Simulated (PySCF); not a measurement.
# C6H9NSi: a tour of settings, part 2 of 2

PySCF 2.14.0. Atoms count from 0. The steps go on from the part before.

## 6. J couplings: PBE0/6-31G* in methanol

The job: settings as JSON, then the geometry in Å.

```
{"job": {"kind": "j", "xc": "PBE0", "basis": "6-31G*", "solvent": "methanol"}, "charge": 0, "multiplicity": 1}
N      0.124065    -2.806612    -0.588959
C     -0.057137    -1.693475    -0.389650
C     -0.251209    -0.305988    -0.108365
C      0.964955     0.343849     0.523294
Si     2.440507     0.467395    -0.683010
C     -1.628332     0.161835     0.301292
C     -2.357361    -0.299825    -0.921513
C     -1.108025     0.515703    -1.039913
H      1.254898    -0.231554     1.405416
H      0.682617     1.338653     0.873722
H      2.047549     1.332662    -1.798028
H      2.786554    -0.862570    -1.172830
H      3.556730     1.066956     0.047959
H     -1.942696     0.712524     1.161715
H     -3.293991     0.192113    -1.152428
H     -2.337670    -1.349001    -1.191094
H     -0.888452     1.429366    -1.548590
```

Method: PBE0/6-31G* indirect spin-spin coupling, non-relativistic, IEF-PCM methanol.

The log of the run:

```text
coarse grid: 14784 points
cycle   1  E = -577.7427867445  dE =  1.259e+00  |g| = 4.377e-01  |ddm| = 4.033e+00
cycle   2  E = -577.6750470991  dE =  6.774e-02  |g| = 7.199e-01  |ddm| = 1.146e+00
cycle   3  E = -577.7859271041  dE = -1.109e-01  |g| = 1.364e-01  |ddm| = 7.204e-01
cycle   4  E = -577.7902521995  dE = -4.325e-03  |g| = 3.236e-02  |ddm| = 1.573e-01
cycle   5  E = -577.7904994129  dE = -2.472e-04  |g| = 7.211e-03  |ddm| = 3.868e-02
cycle   6  E = -577.7905132691  dE = -1.386e-05  |g| = 1.194e-03  |ddm| = 9.271e-03
cycle   7  E = -577.7905135566  dE = -2.876e-07  |g| = 4.709e-04  |ddm| = 1.483e-03
final grid: 138520 points
cycle   8  E = -577.7135263304  dE = -2.958e-05  |g| = 7.124e-03  |ddm| = 2.665e-02
cycle   9  E = -577.7135242438  dE =  2.087e-06  |g| = 7.812e-03  |ddm| = 1.716e-02
cycle  10  E = -577.7135401539  dE = -1.591e-05  |g| = 1.183e-03  |ddm| = 8.996e-03
cycle  11  E = -577.7135404351  dE = -2.812e-07  |g| = 3.828e-04  |ddm| = 1.431e-03
cycle  12  E = -577.7135404665  dE = -3.141e-08  |g| = 7.715e-05  |ddm| = 3.462e-04
cycle  13  E = -577.7135404679  dE = -1.433e-09  |g| = 2.145e-05  |ddm| = 8.899e-05
cycle  14  E = -577.7135404680  dE = -1.044e-10  |g| = 5.786e-06  |ddm| = 2.276e-05
converged SCF energy = -577.7135404680

Indirect spin-spin couplings (Hz)
  i      j    bonds     total        FC       PSO       DSO        SD
  0 N    1 C    1    -20.089   -16.041     0.973    -0.027    -4.994
  0 N    2 C    2      2.826     2.492     0.317     0.048    -0.032
  0 N    3 C    3     -0.894    -0.909    -0.030     0.023     0.022
  0 N    5 C    3     -1.059    -1.174    -0.018     0.030     0.102
  0 N    7 C    3     -1.043    -1.146    -0.027     0.030     0.100
  0 N    9 H    4     -0.424    -0.462    -0.155     0.170     0.022
  0 N   11 H    5     -0.270    -0.266     0.091    -0.065    -0.030
  0 N   13 H    4     -0.169    -0.210    -0.139     0.150     0.030
  0 N   15 H    5     -0.181    -0.235     0.186    -0.064    -0.067
  0 N   16 H    4     -0.179    -0.219    -0.147     0.152     0.035
  1 C    2 C    1     96.235    97.642    -1.776     0.370         -
  1 C    3 C    2      0.452     0.379    -0.002     0.074         -
  1 C    4 Si   3     -0.828    -0.832     0.020    -0.030     0.014
  1 C    5 C    2     -1.341    -1.159    -0.225     0.043         -
  1 C    6 C    3      2.282     2.252    -0.037     0.068         -
  1 C    7 C    2     -1.661    -1.472    -0.233     0.044         -
  1 C    8 H    3      1.944     1.793    -0.126     0.277         -
  1 C    9 H    3      7.059     7.128     0.241    -0.310         -
  1 C   12 H    4     -0.300    -0.125     0.039    -0.214         -
  1 C   13 H    3     -1.179    -1.098     0.198    -0.279         -
  1 C   14 H    4     -0.315    -0.211     0.180    -0.284         -
  1 C   15 H    4      1.495     1.234    -0.320     0.580         -
  1 C   16 H    3     -1.066    -0.988     0.196    -0.275         -
  2 C    3 C    1     52.102    52.099    -0.307     0.310         -
  2 C    4 Si   2      2.019     1.817     0.139    -0.034     0.096
  2 C    5 C    1     38.600    39.201    -0.898     0.297         -
  2 C    6 C    2     -2.220    -2.018    -0.235     0.033         -
  2 C    7 C    1     38.502    39.082    -0.881     0.301         -
  2 C    8 H    2     -5.309    -5.451    -0.021     0.163         -
  2 C    9 H    2     -5.530    -5.713     0.017     0.166         -
  2 C   10 H    3      0.489     0.471    -0.100     0.118         -
  2 C   11 H    3      0.970     0.942    -0.091     0.120         -
  2 C   12 H    3      6.449     6.686     0.044    -0.281         -
  2 C   13 H    2      2.293     2.448     0.092    -0.246         -
  2 C   14 H    3     14.871    15.070     0.310    -0.509         -
  2 C   15 H    3      7.632     7.576    -0.069     0.125         -
  2 C   16 H    2      2.255     2.393     0.088    -0.227         -
  3 C    4 Si   1    -56.993   -56.583     1.092    -0.091    -1.410
  3 C    5 C    2     -0.737    -0.665    -0.097     0.025         -
  3 C    6 C    3      4.908     5.025    -0.038    -0.080         -
  3 C    7 C    2     -0.230    -0.153    -0.106     0.030         -
  3 C    8 H    1    145.044   143.082     0.960     1.002         -
  3 C    9 H    1    146.131   144.190     0.920     1.021         -
  3 C   10 H    2      1.181     1.373    -0.079    -0.114         -
  3 C   11 H    2      0.877     1.075    -0.062    -0.135         -
  3 C   12 H    2      2.719     2.892    -0.057    -0.116         -
  3 C   13 H    3      1.039     0.998     0.023     0.018         -
  3 C   14 H    4      1.638     1.736     0.238    -0.336         -
  3 C   15 H    4     -0.307    -0.221     0.194    -0.280         -
  3 C   16 H    3      0.716     0.666     0.013     0.038         -
  4 Si   5 C    3     -5.124    -5.201     0.003     0.038     0.037
  4 Si   6 C    4     -0.320    -0.315    -0.049     0.038     0.005
  4 Si   7 C    3     -2.427    -2.451     0.041    -0.014    -0.003
  4 Si   8 H    2      6.506     6.320     0.235     0.090    -0.138
  4 Si   9 H    2      6.616     6.400     0.255     0.087    -0.126
  4 Si  10 H    1   -176.625  -176.893     0.947    -0.226    -0.453
  4 Si  11 H    1   -181.407  -181.664     0.973    -0.232    -0.484
  4 Si  12 H    1   -175.525  -175.802     0.940    -0.200    -0.462
  4 Si  13 H    4      0.434     0.405    -0.091     0.162    -0.041
  4 Si  15 H    5      0.226     0.169    -0.084     0.122     0.020
  5 C    6 C    1     31.577    32.280    -0.923     0.220         -
  5 C    7 C    1     -5.251    -4.633    -0.846     0.228         -
  5 C    8 H    3      1.254     1.228     0.084    -0.057         -
  5 C    9 H    3      3.612     3.486    -0.127     0.253         -
  5 C   10 H    4     -0.257    -0.208     0.092    -0.142         -
  5 C   11 H    4     -0.515    -0.406     0.121    -0.229         -
  5 C   12 H    4      0.976     1.102     0.108    -0.234         -
  5 C   13 H    1    211.313   210.618    -0.402     1.097         -
  5 C   14 H    2     -2.429    -2.281     0.083    -0.230         -
  5 C   15 H    2     -0.782    -0.833     0.294    -0.243         -
  5 C   16 H    2     -3.849    -3.681     0.314    -0.483         -
  6 C    7 C    1     32.366    33.036    -0.892     0.222         -
  6 C    8 H    4      0.428     0.525     0.233    -0.330         -
  6 C   13 H    2      2.369     2.613     0.212    -0.456         -
  6 C   14 H    1    165.198   163.872     0.450     0.876         -
  6 C   15 H    1    176.490   175.221     0.286     0.983         -
  6 C   16 H    2      2.239     2.469     0.214    -0.445         -
  7 C    8 H    3      7.954     8.118     0.214    -0.378         -
  7 C    9 H    3      0.885     0.791    -0.076     0.170         -
  7 C   10 H    4      0.294     0.146    -0.131     0.279         -
  7 C   12 H    4      0.393     0.553     0.061    -0.221         -
  7 C   13 H    2     -3.711    -3.538     0.317    -0.490         -
  7 C   14 H    2     -2.429    -2.289     0.085    -0.224         -
  7 C   15 H    2     -0.736    -0.794     0.293    -0.235         -
  7 C   16 H    1    209.578   208.832    -0.386     1.132         -
  8 H    9 H    2    -18.684   -18.193     1.119    -1.609         -
  8 H   10 H    3      6.913     8.366     0.760    -2.214         -
  8 H   11 H    3      0.385     0.722    -0.012    -0.325         -
  8 H   12 H    3      0.795     0.994    -0.075    -0.124         -
  8 H   14 H    5     -0.495    -0.044     0.888    -1.339         -
  8 H   15 H    5     -0.503    -0.178     0.669    -0.994         -
  8 H   16 H    4     -1.086    -0.494     0.973    -1.564         -
  9 H   10 H    3      1.107     1.333    -0.101    -0.126         -
  9 H   11 H    3      6.970     8.458     0.731    -2.219         -
  9 H   12 H    3      0.389     0.651    -0.063    -0.199         -
  9 H   13 H    4      0.256    -0.169    -0.760     1.184         -
  9 H   14 H    5     -0.372    -0.062     0.638    -0.948         -
  9 H   15 H    5     -0.511    -0.053     0.901    -1.359         -
  9 H   16 H    4      0.318     0.058    -0.489     0.749         -
 10 H   11 H    2      1.039     2.904     0.105    -1.969         -
 10 H   12 H    2     -0.467     1.417     0.170    -2.053         -
 10 H   13 H    5     -0.286    -0.021     0.410    -0.674         -
 10 H   16 H    5      1.067     0.197    -0.787     1.657         -
 11 H   12 H    2     -0.163     1.798     0.175    -2.136         -
 11 H   13 H    5     -0.371     0.104     0.564    -1.039         -
 11 H   14 H    6     -0.344    -0.010     0.501    -0.836         -
 11 H   16 H    5     -0.405    -0.003     0.117    -0.518         -
 12 H   13 H    5     -0.431    -0.058     0.324    -0.696         -
 12 H   14 H    6     -0.318     0.148     0.447    -0.912         -
 12 H   15 H    6     -0.553    -0.028     0.426    -0.951         -
 12 H   16 H    5     -0.638    -0.051     0.117    -0.705         -
 13 H   14 H    3      1.736     2.238     0.375    -0.877         -
 13 H   15 H    3     -1.692    -0.730     1.436    -2.397         -
 13 H   16 H    3      6.408     7.149     0.771    -1.512         -
 14 H   15 H    2     -5.894    -4.761     1.515    -2.648         -
 14 H   16 H    3      1.802     2.282     0.369    -0.848         -
 15 H   16 H    3     -1.675    -0.738     1.426    -2.363         -
```

Run time: 51 s. Hardware: 1 thread of Arm Neoverse N1, shared host; peak memory 0.89 GiB.

The basis is not made for couplings: without tight functions at the nuclei these values are rough.

Couplings of 1 Hz or more, nine at most for each number of bonds, with means over like pairs (isotopes 13C, 1H, 15N, 29Si):

```csv
pair,bonds,J (Hz),Fermi contact (Hz),dihedral (°)
C5–H13,1,210.4,209.7,–
Si4–H10,1,-177.9,-178.1,–
C6–H15,1,176.5,175.2,–
C6–H14,1,165.2,163.9,–
C3–H8,1,145.6,143.6,–
C1–C2,1,96.2,97.6,–
C3–Si4,1,-57.0,-56.6,–
C2–C3,1,52.1,52.1,–
C2–C5,1,38.6,39.1,–
H8–H9,2,-18.7,-18.2,–
Si4–H8,2,6.6,6.4,–
H14–H15,2,-5.9,-4.8,–
C2–H8,2,-5.4,-5.6,–
C5–H16,2,-3.8,-3.6,–
N0–C2,2,2.8,2.5,–
C5–H14,2,-2.4,-2.3,–
C6–H13,2,2.3,2.5,–
C2–H13,2,2.3,2.4,–
C2–H14,3,14.9,15.1,–
C2–H15,3,7.6,7.6,–
H13–H16,3,6.4,7.1,0
C5–H9,3,5.8,5.8,–
C3–C6,3,4.9,5.0,–
C1–H8,3,4.5,4.5,–
Si4–C5,3,-3.8,-3.8,–
H8–H10,3,2.8,3.4,–
C2–H10,3,2.6,2.7,–
C3–H14,4,1.6,1.7,–
C1–H15,4,1.5,1.2,–
```

The spin-dipole term was solved for some atoms only; pairs without it lack that part.

Quadrupole couplings from the field gradients of the same density:

```csv
atom,isotope,eQq/h (MHz),η
N0,14N,-3.227,0.16
```

Shifts (mPW1PW91/pcSseg-1, unscaled) and these couplings together give the proton spectrum at 600 MHz below.

¹H NMR δ 3.96 (t, J = 2.8 Hz, 3H), 2.13 (t, J = 1.7 Hz, 2H), 1.31 (dt, J = 5.9, 1.8 Hz, 1H), 1.20 (dt, J = 5.9, 1.7 Hz, 1H), 1.02 (q, J = 2.8 Hz, 2H). The letters are first-order; like nuclei with unlike couplings give more lines.

## 7. Results

This closing draws on all 2 parts.

```
                                                                   quantity                                            value
¹³C shifts against TMS (mPW1PW91/pcSseg-1, means over atoms taken as alike)                125.3, 36.8, 26.1, 16.0, 13.7 ppm
 ¹H shifts against TMS (mPW1PW91/pcSseg-1, means over atoms taken as alike)                 3.96, 2.13, 1.31, 1.20, 1.02 ppm
                                 ¹⁵N shifts against NH3 (mPW1PW91/pcSseg-1)                                        298.1 ppm
                                ²⁹Si shifts against TMS (mPW1PW91/pcSseg-1)                                        -72.5 ppm
                                largest coupling of the table (PBE0/6-31G*)                         ¹J(C,H) C5–H13, 210.4 Hz
                                              property runs in this session  5, of which 1 failed and 2 gave unsound results
```

**Reading.** C1 (nitrile carbon) lies farthest downfield among carbon, at 125.3 ppm; C≡N carbons fall here, among the sp2 signals but without a proton. At mPW1PW91/pcSseg-1: The widest tensor belongs to N0: span 524 ppm, with a paramagnetic part of -373 ppm. In the run at PBE0/6-31G*, the largest coupling of the table is C5–H13 (mean over like pairs), 210.4 Hz, of which the Fermi-contact term gives 209.7 Hz. Couplings across rotatable bonds belong to this one conformer; where others are populated, the observed values are averages. Couplings from bases without tight functions are rough.
